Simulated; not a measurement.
This script for a rigid scan of one bond length of CH₅BOSi, SMILES [SiH3]B1CO1 with the program through its Python package holds a mistake.

Script `ch5bosi_scan.py`:
```python
import dft as az
import numpy as np

BASIS_SET = "cc-pVDZ"
FUNCTIONAL = "pbe0"

geometry_ang = [
    ("Si", (-0.5756, 0.9842, -1.0159)),
    ("B", (0.5233, -0.2211, -0.0913)),
    ("C", (0.4808, -1.2296, 1.0963)),
    ("O", (1.6947, -0.4439, 0.9032)),
    ("H", (-1.6524, 0.2761, -1.783)),
    ("H", (-1.2678, 1.9396, -0.0556)),
    ("H", (0.2054, 1.8251, -1.9659)),
    ("H", (0.7331, -2.2775, 0.8449)),
]
system = az.Crystal.molecule()
for symbol, xyz in geometry_ang:
    system = system.atom(symbol, xyz)

symbols = [site.symbol for site in system.cartesian_sites]
start = np.array([site.position_ang for site in system.cartesian_sites])
axis = (start[6] - start[0]) / np.linalg.norm(start[6] - start[0])
moving = [6]
lengths, energies = [1.311, 1.371, 1.43, 1.49, 1.549, 1.609, 1.669, 1.758], []
for length in lengths:
    xyz = start.copy()
    xyz[moving] += (length - np.linalg.norm(start[6] - start[0])) * axis
    point = az.Crystal.molecule()
    for symbol, place in zip(symbols, xyz):
        point = point.atom(symbol, place.tolist())
    base = (
        point.calculation()
        .basis(gaussian=BASIS_SET)
        .functional(FUNCTIONAL)
    )
    rep = base.run(threads=1).report
    energies.append(rep["free_energy_ev"])
    print(f"r = {length:6.3f} A  E = {energies[-1]:.5f} eV  <S^2> = {abs(rep['mean_field']['state']['spin_squared']):.3f}")

fit = np.polynomial.Polynomial.fit(lengths, np.array(energies) - min(energies), 4).convert()
roots = [r.real for r in fit.deriv().roots() if abs(r.imag) < 1e-9 and fit.deriv(2)(r.real) > 0]
r_e = min(roots, key=lambda r: abs(r - lengths[int(np.argmin(energies))]))
print(f"minimum of the fit at {r_e:.4f} A, force constant {fit.deriv(2)(r_e):.2f} eV/A^2")
```

`python ch5bosi_scan.py` gives:
```text
r =  1.311 A  E = -11691.23043 eV  <S^2> = 0.750
r =  1.371 A  E = -11691.46970 eV  <S^2> = 0.750
r =  1.430 A  E = -11691.60036 eV  <S^2> = 0.750
r =  1.490 A  E = -11691.64947 eV  <S^2> = 0.750
r =  1.549 A  E = -11691.63319 eV  <S^2> = 0.750
r =  1.609 A  E = -11691.56570 eV  <S^2> = 0.750
r =  1.669 A  E = -11691.45889 eV  <S^2> = 0.750
r =  1.758 A  E = -11691.24830 eV  <S^2> = 0.750
minimum of the fit at 1.5022 A, force constant 17.43 eV/A^2
```

The script ran to its end, but the result can't be trusted. Why?

The fault: an atom is missing. Mended:

```diff
--- before
+++ after
@@ -15,2 +15,3 @@
     ("H", (0.7331, -2.2775, 0.8449)),
+    ("H", (-0.0529, -0.8992, 2.0501)),
 ]
```

With that change:

```console
$ python ch5bosi_scan.py
r =  1.311 A  E = -11709.37510 eV  <S^2> = 0.000
r =  1.371 A  E = -11709.61425 eV  <S^2> = 0.000
r =  1.430 A  E = -11709.74486 eV  <S^2> = 0.000
r =  1.490 A  E = -11709.79398 eV  <S^2> = 0.000
r =  1.549 A  E = -11709.77777 eV  <S^2> = 0.000
r =  1.609 A  E = -11709.71042 eV  <S^2> = 0.000
r =  1.669 A  E = -11709.60379 eV  <S^2> = 0.000
r =  1.758 A  E = -11709.39360 eV  <S^2> = 0.000
minimum of the fit at 1.5022 A, force constant 17.41 eV/A^2
```

What to keep in mind:
- Total energies depend on the basis set; only differences at equal settings carry meaning.
- The rest of the molecule is held rigid at a force-field or estimated start geometry, and the basis set is modest; single-reference methods fail as a bond breaks.
- Wall time of the script: 14 s on 1 thread of Arm Neoverse V2, with other jobs on the host, peak memory 0.22 GiB.
